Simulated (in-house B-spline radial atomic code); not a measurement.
# No²¹⁺: excited configurations in jj coupling

How much energy does it take to promote electrons of No²¹⁺ to other shells? Each configuration is solved by itself and compared with the reference.

Method: Dirac-Hartree-Fock, average of configuration, Fermi nucleus, basis-set limit. Code: in-house B-spline radial atomic code version 1.

### Step 1. The atom as given

- element: nobelium (Z = 102)
- charge: +21
- electrons: 81
- configuration: 1s2 2s2 2p6 3s2 3p6 3d10 4s2 4p6 4d10 4f14 5s2 5p6 5d10 5f-1 6s2
- Hamiltonian: Dirac-Coulomb
- nucleus: Fermi, rms radius 5.899 fm

In configurations, a minus sign after the shell means j = l − 1/2 and a plus sign j = l + 1/2; the count of electrons follows.

Settings of the run:

```ini
Z = 102
electrons = 81.0
configuration = 1s2 2s2 2p6 3s2 3p6 3d10 4s2 4p6 4d10 4f14 5s2 5p6 5d10 5f-1 6s2
hamiltonian = dirac
method = hf
spin_polarised = False
nucleus = fermi
rms_radius = 5.8989240695087215
mass_number = 259
atomic_mass = 259.100998364
speed_of_light = 137.035999084
```

The reference is known from an earlier run: -36594.481514 hartree in all. Up to eight levels, counted from the top:

| orbital | occupation | energy (eV) | <r> (bohr) |
| --- | --- | --- | --- |
| 4f7/2 | 8 | -1147.67 | 0.2947 |
| 5s1/2 | 2 | -990.76 | 0.5385 |
| 5p1/2 | 2 | -899.22 | 0.5518 |
| 5p3/2 | 4 | -778.12 | 0.6191 |
| 5d3/2 | 4 | -638.35 | 0.6530 |
| 5d5/2 | 6 | -616.97 | 0.6733 |
| 6s1/2 | 2 | -470.76 | 0.9844 |
| 5f5/2 | 1 | -460.75 | 0.7448 |

### Step 2. Configuration 1s2 2s2 2p6 3s2 3p6 3d10 4s2 4p6 4d10 4f14 5s2 5p6 5d-3 5d+6 5f-1 6s2 8f+1

Changes to the settings of step 1:

```diff
@@ -2,3 +2,3 @@
 electrons = 81.0
-configuration = 1s2 2s2 2p6 3s2 3p6 3d10 4s2 4p6 4d10 4f14 5s2 5p6 5d10 5f-1 6s2
+configuration = 1s2 2s2 2p6 3s2 3p6 3d10 4s2 4p6 4d10 4f14 5s2 5p6 5d-3 5d+6 5f-1 6s2 8f+1
 hamiltonian = dirac
```

From the run's result record (rounded, not every field):

```text
{
  "status": "converged",
  "iterations": 9,
  "energy [hartree]": {"total": -36576.051934, "kinetic": 47787.6280693, "nuclear": -95648.0841152, "coulomb": 11826.145968, "exact_exchange": -541.741856146},
  "breit [hartree]": {"gaunt": 61.61691, "retardation": -6.396046, "frequency_dependence": -1.657344},
  "qed [hartree]": {"self_energy": 54.03611, "uehling": -16.03485, "wichmann_kroll": 0.9478618},
  "recoil [hartree]": 0.04151573,
  "total_with_corrections [hartree]": -36483.4977737,
  "orbitals [hartree, bohr; first row names the columns]": [
    ["name", "occ", "eps", "<r>"],
    ["1s1/2", 2.0, -5546.324, 0.01162],
    ["2s1/2", 2.0, -1102.5524, 0.047829],
    ["2p1/2", 2.0, -1067.0468, 0.038107],
    ["2p3/2", 4.0, -828.51743, 0.049764],
    ["3s1/2", 2.0, -305.17481, 0.12521],
    ["3p1/2", 2.0, -288.86043, 0.11691],
    ["3p3/2", 4.0, -231.91521, 0.13763],
    ["3d3/2", 4.0, -206.87244, 0.11812],
    ["3d5/2", 6.0, -196.18559, 0.12401],
    ["4s1/2", 2.0, -98.030799, 0.26928],
    ["4p1/2", 2.0, -90.359306, 0.26613],
    ["4p3/2", 4.0, -74.513047, 0.30388],
    ["4d3/2", 4.0, -62.531414, 0.29726],
    ["4d5/2", 6.0, -59.754025, 0.30758],
    ["4f5/2", 6.0, -44.003767, 0.2892],
    ["4f7/2", 8.0, -43.21227, 0.29437],
    ["5s1/2", 2.0, -37.291585, 0.53667],
    ["5p1/2", 2.0, -33.835382, 0.54932],
    ["5p3/2", 4.0, -29.435121, 0.61597],
    ["5d3/2", 3.0, -24.277353, 0.64791],
    ["5d5/2", 6.0, -23.492839, 0.66799],
    ["5f5/2", 1.0, -17.635291, 0.73539],
    ["6s1/2", 2.0, -17.900594, 0.97323],
    ["8f7/2", 1.0, -4.974126, 3.0687]
  ],
  "sum_r [bohr^k]": {"-1": 938.0792, "1": 28.3947, "2": 24.2585},
  "energy_minus_base [hartree]": 18.4295798,
  "energy_minus_base_with_corrections [hartree]": 18.4128535
}
```

It took 1.1 s on 1 thread, shared host.

energy_minus_base is the energy less that of the reference run.

### Step 3. 1s2 2s2 2p6 3s2 3p6 3d10 4s2 4p6 4d10 4f-5 4f+8 5s2 5p6 5d10 5f-1 6s2 6d-1

Settings of the run:

```ini
Z = 102
electrons = 81.0
configuration = 1s2 2s2 2p6 3s2 3p6 3d10 4s2 4p6 4d10 4f-5 4f+8 5s2 5p6 5d10 5f-1 6s2 6d-1
hamiltonian = dirac
method = hf
spin_polarised = False
nucleus = fermi
rms_radius = 5.8989240695087215
mass_number = 259
atomic_mass = 259.100998364
speed_of_light = 137.035999084
```

Result record:

```text
{
  "status": "converged",
  "iterations": 9,
  "energy [hartree]": {"total": -36564.5950132, "kinetic": 47780.9182762, "nuclear": -95606.3554502, "coulomb": 11800.296636, "exact_exchange": -539.454475119},
  "breit [hartree]": {"gaunt": 61.6358, "retardation": -6.401378, "frequency_dependence": -1.658289},
  "qed [hartree]": {"self_energy": 54.04436, "uehling": -16.03612, "wichmann_kroll": 0.9479378},
  "recoil [hartree]": 0.04154721,
  "total_with_corrections [hartree]": -36472.0211436,
  "orbitals [hartree, bohr; first row names the columns]": [
    ["name", "occ", "eps", "<r>"],
    ["1s1/2", 2.0, -5546.7534, 0.01162],
    ["2s1/2", 2.0, -1103.0869, 0.047832],
    ["2p1/2", 2.0, -1067.5642, 0.038111],
    ["2p3/2", 4.0, -829.05421, 0.049769],
    ["3s1/2", 2.0, -305.8563, 0.1252],
    ["3p1/2", 2.0, -289.5077, 0.1169],
    ["3p3/2", 4.0, -232.59935, 0.13761],
    ["3d3/2", 4.0, -207.48989, 0.11806],
    ["3d5/2", 6.0, -196.87749, 0.12401],
    ["4s1/2", 2.0, -98.441171, 0.2687],
    ["4p1/2", 2.0, -90.732659, 0.26546],
    ["4p3/2", 4.0, -74.832494, 0.30292],
    ["4d3/2", 4.0, -62.773691, 0.29571],
    ["4d5/2", 6.0, -60.072229, 0.30622],
    ["4f5/2", 5.0, -44.382041, 0.28716],
    ["4f7/2", 8.0, -43.616029, 0.29218],
    ["5s1/2", 2.0, -37.205909, 0.5341],
    ["5p1/2", 2.0, -33.821142, 0.54656],
    ["5p3/2", 4.0, -29.254711, 0.61261],
    ["5d3/2", 4.0, -24.075807, 0.64408],
    ["5d5/2", 6.0, -23.259722, 0.66386],
    ["5f5/2", 1.0, -17.436607, 0.72999],
    ["6s1/2", 2.0, -17.616147, 0.97337],
    ["6d3/2", 1.0, -12.729439, 1.2093]
  ],
  "sum_r [bohr^k]": {"-1": 937.6701, "1": 26.77572, "2": 15.55695},
  "energy_minus_base [hartree]": 29.8865006,
  "energy_minus_base_with_corrections [hartree]": 29.8894837
}
```

It took 0.96 s on 1 thread, shared host.

### Step 4. Run with 1s2 2s2 2p6 3s2 3p6 3d10 4s2 4p6 4d10 4f-5 4f+8 5s2 5p6 5d10 5f+1 6s2 8d-1

Settings of the run:

```ini
Z = 102
electrons = 81.0
configuration = 1s2 2s2 2p6 3s2 3p6 3d10 4s2 4p6 4d10 4f-5 4f+8 5s2 5p6 5d10 5f+1 6s2 8d-1
hamiltonian = dirac
method = hf
spin_polarised = False
nucleus = fermi
rms_radius = 5.8989240695087215
mass_number = 259
atomic_mass = 259.100998364
speed_of_light = 137.035999084
```

Result record:

```text
{
  "status": "converged",
  "iterations": 9,
  "energy [hartree]": {"total": -36557.5862561, "kinetic": 47773.5890934, "nuclear": -95554.9627248, "coulomb": 11763.0149597, "exact_exchange": -539.227584458},
  "breit [hartree]": {"gaunt": 61.62595, "retardation": -6.400595, "frequency_dependence": -1.658496},
  "qed [hartree]": {"self_energy": 54.0464, "uehling": -16.03652, "wichmann_kroll": 0.9479608},
  "recoil [hartree]": 0.04153904,
  "total_with_corrections [hartree]": -36465.0200244,
  "orbitals [hartree, bohr; first row names the columns]": [
    ["name", "occ", "eps", "<r>"],
    ["1s1/2", 2.0, -5547.2622, 0.01162],
    ["2s1/2", 2.0, -1103.5944, 0.047832],
    ["2p1/2", 2.0, -1068.07, 0.03811],
    ["2p3/2", 4.0, -829.5628, 0.049769],
    ["3s1/2", 2.0, -306.34743, 0.1252],
    ["3p1/2", 2.0, -289.98912, 0.11689],
    ["3p3/2", 4.0, -233.09467, 0.1376],
    ["3d3/2", 4.0, -207.95936, 0.11805],
    ["3d5/2", 6.0, -197.38392, 0.124],
    ["4s1/2", 2.0, -98.911927, 0.26868],
    ["4p1/2", 2.0, -91.196587, 0.26544],
    ["4p3/2", 4.0, -75.301119, 0.30288],
    ["4d3/2", 4.0, -63.2297, 0.29565],
    ["4d5/2", 6.0, -60.543524, 0.30617],
    ["4f5/2", 5.0, -44.824489, 0.2872],
    ["4f7/2", 8.0, -44.102123, 0.29204],
    ["5s1/2", 2.0, -37.639811, 0.53378],
    ["5p1/2", 2.0, -34.210992, 0.54607],
    ["5p3/2", 4.0, -29.698734, 0.61204],
    ["5d3/2", 4.0, -24.406213, 0.64302],
    ["5d5/2", 6.0, -23.728886, 0.66272],
    ["5f7/2", 1.0, -17.696414, 0.73475],
    ["6s1/2", 2.0, -17.960183, 0.96854],
    ["8d3/2", 1.0, -5.8493823, 2.7184]
  ],
  "sum_r [bohr^k]": {"-1": 937.1663, "1": 28.26317, "2": 22.12822},
  "energy_minus_base [hartree]": 36.8952576,
  "energy_minus_base_with_corrections [hartree]": 36.8906028
}
```

It took 1.1 s on 1 thread, shared host.

Radial density 4πr²n(r) and radial functions P(r) = rR(r):

| r (bohr) | 4πr²n | 4f7/2 | 5f7/2 | 8d3/2 |
| --- | --- | --- | --- | --- |
| 0.00155 | 66.44 | 0.0000 | 0.0000 | 0.0001 |
| 0.00245 | 102.4 | 0.0000 | 0.0000 | 0.0003 |
| 0.00388 | 141.9 | 0.0000 | 0.0000 | 0.0009 |
| 0.00614 | 167.6 | 0.0001 | 0.0001 | 0.0026 |
| 0.00971 | 162.2 | 0.0005 | 0.0003 | 0.0075 |
| 0.0154 | 145.6 | 0.0029 | 0.0016 | 0.0210 |
| 0.0243 | 173.5 | 0.0143 | 0.0076 | 0.0533 |
| 0.0385 | 201.9 | 0.0632 | 0.0337 | 0.1163 |
| 0.0609 | 166.6 | 0.2366 | 0.1249 | 0.1866 |
| 0.0965 | 200.3 | 0.7001 | 0.3605 | 0.1458 |
| 0.153 | 140.2 | 1.4784 | 0.7032 | -0.1145 |
| 0.242 | 149.2 | 1.9594 | 0.6742 | -0.2399 |
| 0.382 | 74.31 | 1.4012 | -0.2556 | 0.2013 |
| 0.605 | 47.04 | 0.4279 | -1.2798 | 0.1930 |
| 0.958 | 12.67 | 0.0398 | -0.9713 | -0.4637 |
| 1.52 | 0.7639 | 0.0007 | -0.1893 | 0.4862 |
| 2.40 | 0.1715 | 0.0000 | -0.0054 | -0.4133 |
| 3.80 | 0.2122 | 0.0000 | 0.0000 | -0.4606 |
| 6.01 | 7.816e-05 | 0.0000 | 0.0000 | -0.0088 |
| 9.51 | 6.699e-12 | 0.0000 | 0.0000 | 0.0000 |

Clear maxima of the radial density (full grid of the record): 0.0077, 0.038, 0.097, 0.24, 3.0 bohr.

X-ray form factor of the spherical density:

| sinθ/λ (1/Å) | f (electrons) |
| --- | --- |
| 0 | 81.000 |
| 0.1 | 79.510 |
| 0.2 | 76.124 |
| 0.3 | 71.860 |
| 0.4 | 66.736 |
| 0.6 | 55.974 |
| 0.8 | 46.860 |
| 1 | 39.918 |
| 1.4 | 30.446 |
| 1.8 | 23.767 |
| 2.5 | 16.425 |
| 4 | 10.628 |
| 6 | 6.122 |

### Step 5. Run with 1s2 2s2 2p6 3s2 3p6 3d10 4s2 4p6 4d10 4f14 5s2 5p6 5d-3 5d+6 5f-1 6s2 9f-1

Settings of the run:

```ini
Z = 102
electrons = 81.0
configuration = 1s2 2s2 2p6 3s2 3p6 3d10 4s2 4p6 4d10 4f14 5s2 5p6 5d-3 5d+6 5f-1 6s2 9f-1
hamiltonian = dirac
method = hf
spin_polarised = False
nucleus = fermi
rms_radius = 5.8989240695087215
mass_number = 259
atomic_mass = 259.100998364
speed_of_light = 137.035999084
```

Result record:

```text
{
  "status": "converged",
  "iterations": 11,
  "energy [hartree]": {"total": -36574.8913769, "kinetic": 47786.543244, "nuclear": -95638.29118, "coulomb": 11818.5815031, "exact_exchange": -541.724943931},
  "breit [hartree]": {"gaunt": 61.61732, "retardation": -6.396021, "frequency_dependence": -1.657345},
  "qed [hartree]": {"self_energy": 54.03618, "uehling": -16.03488, "wichmann_kroll": 0.9478636},
  "recoil [hartree]": 0.04151443,
  "total_with_corrections [hartree]": -36482.3367446,
  "orbitals [hartree, bohr; first row names the columns]": [
    ["name", "occ", "eps", "<r>"],
    ["1s1/2", 2.0, -5546.4204, 0.01162],
    ["2s1/2", 2.0, -1102.6496, 0.047829],
    ["2p1/2", 2.0, -1067.1438, 0.038107],
    ["2p3/2", 4.0, -828.6146, 0.049764],
    ["3s1/2", 2.0, -305.27247, 0.12521],
    ["3p1/2", 2.0, -288.95905, 0.11691],
    ["3p3/2", 4.0, -232.01209, 0.13763],
    ["3d3/2", 4.0, -206.97185, 0.11812],
    ["3d5/2", 6.0, -196.28176, 0.12401],
    ["4s1/2", 2.0, -98.1264, 0.26928],
    ["4p1/2", 2.0, -90.455227, 0.26613],
    ["4p3/2", 4.0, -74.607868, 0.30387],
    ["4d3/2", 4.0, -62.62698, 0.29726],
    ["4d5/2", 6.0, -59.848552, 0.30757],
    ["4f5/2", 6.0, -44.100636, 0.28918],
    ["4f7/2", 8.0, -43.306057, 0.29437],
    ["5s1/2", 2.0, -37.382702, 0.53663],
    ["5p1/2", 2.0, -33.927421, 0.54926],
    ["5p3/2", 4.0, -29.524419, 0.6159],
    ["5d3/2", 3.0, -24.367645, 0.64777],
    ["5d5/2", 6.0, -23.580846, 0.66789],
    ["5f5/2", 1.0, -17.695214, 0.73824],
    ["6s1/2", 2.0, -17.983684, 0.97289],
    ["9f5/2", 1.0, -3.8446256, 4.0732]
  ],
  "sum_r [bohr^k]": {"-1": 937.9832, "1": 29.3995, "2": 32.31077},
  "energy_minus_base [hartree]": 19.5901369,
  "energy_minus_base_with_corrections [hartree]": 19.5738827
}
```

Run time: 2.2 s. Hardware: 1 thread, shared host.

### Step 6. Configuration 1s2 2s2 2p6 3s2 3p6 3d10 4s2 4p6 4d10 4f-6 4f+7 5s2 5p6 5d10 5f-1 6s2 9d+1

Settings of the run:

```ini
Z = 102
electrons = 81.0
configuration = 1s2 2s2 2p6 3s2 3p6 3d10 4s2 4p6 4d10 4f-6 4f+7 5s2 5p6 5d10 5f-1 6s2 9d+1
hamiltonian = dirac
method = hf
spin_polarised = False
nucleus = fermi
rms_radius = 5.8989240695087215
mass_number = 259
atomic_mass = 259.100998364
speed_of_light = 137.035999084
```

Result record:

```text
{
  "status": "converged",
  "iterations": 9,
  "energy [hartree]": {"total": -36556.9810482, "kinetic": 47774.5266847, "nuclear": -95548.9592871, "coulomb": 11756.7083708, "exact_exchange": -539.256816628},
  "breit [hartree]": {"gaunt": 61.64731, "retardation": -6.400428, "frequency_dependence": -1.658044},
  "qed [hartree]": {"self_energy": 54.04306, "uehling": -16.03644, "wichmann_kroll": 0.9479555},
  "recoil [hartree]": 0.04153294,
  "total_with_corrections [hartree]": -36464.3960944,
  "orbitals [hartree, bohr; first row names the columns]": [
    ["name", "occ", "eps", "<r>"],
    ["1s1/2", 2.0, -5547.3197, 0.01162],
    ["2s1/2", 2.0, -1103.6476, 0.047832],
    ["2p1/2", 2.0, -1068.1246, 0.03811],
    ["2p3/2", 4.0, -829.61449, 0.049769],
    ["3s1/2", 2.0, -306.40725, 0.1252],
    ["3p1/2", 2.0, -290.1066, 0.11692],
    ["3p3/2", 4.0, -233.11845, 0.1376],
    ["3d3/2", 4.0, -208.1353, 0.11811],
    ["3d5/2", 6.0, -197.35982, 0.12397],
    ["4s1/2", 2.0, -98.996538, 0.2687],
    ["4p1/2", 2.0, -91.37092, 0.26544],
    ["4p3/2", 4.0, -75.351462, 0.30293],
    ["4d3/2", 4.0, -63.472824, 0.29557],
    ["4d5/2", 6.0, -60.531457, 0.30629],
    ["4f5/2", 6.0, -44.987741, 0.28712],
    ["4f7/2", 7.0, -44.131721, 0.29221],
    ["5s1/2", 2.0, -37.735767, 0.53382],
    ["5p1/2", 2.0, -34.351421, 0.54625],
    ["5p3/2", 4.0, -29.772641, 0.61205],
    ["5d3/2", 4.0, -24.59048, 0.64301],
    ["5d5/2", 6.0, -23.767495, 0.66283],
    ["5f5/2", 1.0, -17.957782, 0.72545],
    ["6s1/2", 2.0, -18.054088, 0.96836],
    ["9d5/2", 1.0, -4.3190049, 3.7128]
  ],
  "sum_r [bohr^k]": {"-1": 937.1074, "1": 29.24566, "2": 29.24401},
  "energy_minus_base [hartree]": 37.5004655,
  "energy_minus_base_with_corrections [hartree]": 37.5145329
}
```

It took 1.1 s on 1 thread, shared host.

### Step 7. Configuration 1s2 2s2 2p6 3s2 3p6 3d10 4s2 4p6 4d10 4f14 5s2 5p6 5d10 5f+1 6s2

Settings of the run:

```ini
Z = 102
electrons = 81.0
configuration = 1s2 2s2 2p6 3s2 3p6 3d10 4s2 4p6 4d10 4f14 5s2 5p6 5d10 5f+1 6s2
hamiltonian = dirac
method = hf
spin_polarised = False
nucleus = fermi
rms_radius = 5.8989240695087215
mass_number = 259
atomic_mass = 259.100998364
speed_of_light = 137.035999084
```

Result record:

```text
{
  "status": "converged",
  "iterations": 9,
  "energy [hartree]": {"total": -36594.3354161, "kinetic": 47805.8849545, "nuclear": -95763.9655996, "coulomb": 11908.1396835, "exact_exchange": -544.394454579},
  "breit [hartree]": {"gaunt": 61.63554, "retardation": -6.398839, "frequency_dependence": -1.656858},
  "qed [hartree]": {"self_energy": 54.0319, "uehling": -16.03364, "wichmann_kroll": 0.9477924},
  "recoil [hartree]": 0.04151779,
  "total_with_corrections [hartree]": -36501.7679999,
  "orbitals [hartree, bohr; first row names the columns]": [
    ["name", "occ", "eps", "<r>"],
    ["1s1/2", 2.0, -5545.1723, 0.01162],
    ["2s1/2", 2.0, -1101.4095, 0.04783],
    ["2p1/2", 2.0, -1065.9087, 0.038108],
    ["2p3/2", 4.0, -827.37159, 0.049766],
    ["3s1/2", 2.0, -304.08724, 0.12522],
    ["3p1/2", 2.0, -287.76239, 0.11692],
    ["3p3/2", 4.0, -230.838, 0.13764],
    ["3d3/2", 4.0, -205.77611, 0.11812],
    ["3d5/2", 6.0, -195.10499, 0.12403],
    ["4s1/2", 2.0, -97.001179, 0.26936],
    ["4p1/2", 2.0, -89.337895, 0.26619],
    ["4p3/2", 4.0, -73.494423, 0.30404],
    ["4d3/2", 4.0, -61.532436, 0.29703],
    ["4d5/2", 6.0, -58.736766, 0.30784],
    ["4f5/2", 6.0, -42.96665, 0.28965],
    ["4f7/2", 8.0, -42.204444, 0.29469],
    ["5s1/2", 2.0, -36.418513, 0.53849],
    ["5p1/2", 2.0, -33.020449, 0.55154],
    ["5p3/2", 4.0, -28.621524, 0.61914],
    ["5d3/2", 4.0, -23.389523, 0.65274],
    ["5d5/2", 6.0, -22.730285, 0.67322],
    ["5f7/2", 1.0, -16.784414, 0.75426],
    ["6s1/2", 2.0, -17.303581, 0.98427]
  ],
  "sum_r [bohr^k]": {"-1": 939.2152, "1": 26.09316, "2": 14.34972},
  "energy_minus_base [hartree]": 0.146097603,
  "energy_minus_base_with_corrections [hartree]": 0.142627359
}
```

It took 0.89 s on 1 thread, shared host.

### Step 8. All configurations in order

| net move | configuration | energy above the reference (eV) | with Breit, QED, recoil (eV) | largest <r> (bohr) |
| --- | --- | --- | --- | --- |
| 5f5/2 → 5f7/2 | 1s2 2s2 2p6 3s2 3p6 3d10 4s2 4p6 4d10 4f14 5s2 5p6 5d10 5f+1 6s2 | 3.976 | 3.881 | 0.984 |
| 5d3/2 → 8f7/2 | 1s2 2s2 2p6 3s2 3p6 3d10 4s2 4p6 4d10 4f14 5s2 5p6 5d-3 5d+6 5f-1 6s2 8f+1 | 501.49 | 501.04 | 3.07 |
| 5d3/2 → 9f5/2 | 1s2 2s2 2p6 3s2 3p6 3d10 4s2 4p6 4d10 4f14 5s2 5p6 5d-3 5d+6 5f-1 6s2 9f-1 | 533.07 | 532.63 | 4.07 |
| 4f5/2 → 6d3/2 | 1s2 2s2 2p6 3s2 3p6 3d10 4s2 4p6 4d10 4f-5 4f+8 5s2 5p6 5d10 5f-1 6s2 6d-1 | 813.25 | 813.33 | 1.21 |
| 4f5/2, 5f5/2 → 5f7/2, 8d3/2 | 1s2 2s2 2p6 3s2 3p6 3d10 4s2 4p6 4d10 4f-5 4f+8 5s2 5p6 5d10 5f+1 6s2 8d-1 | 1003.97 | 1003.84 | 2.72 |
| 4f7/2 → 9d5/2 | 1s2 2s2 2p6 3s2 3p6 3d10 4s2 4p6 4d10 4f-6 4f+7 5s2 5p6 5d10 5f-1 6s2 9d+1 | 1020.44 | 1020.82 | 3.71 |

What this shows: The lowest of them is 5f5/2 → 5f7/2 at 3.976 eV and the highest 4f7/2 → 9d5/2 at 1020.44 eV. 5 of them lie more than 2 % above the ionisation threshold that Koopmans' theorem gives (460.75 eV), where such states can decay by emitting an electron. Two partly filled shells share a symmetry and can mix in the average, which may lower the energy, for: 5d3/2 → 9f5/2; 4f5/2 → 6d3/2. These are averages over configurations, without correlation, not spectroscopic levels.
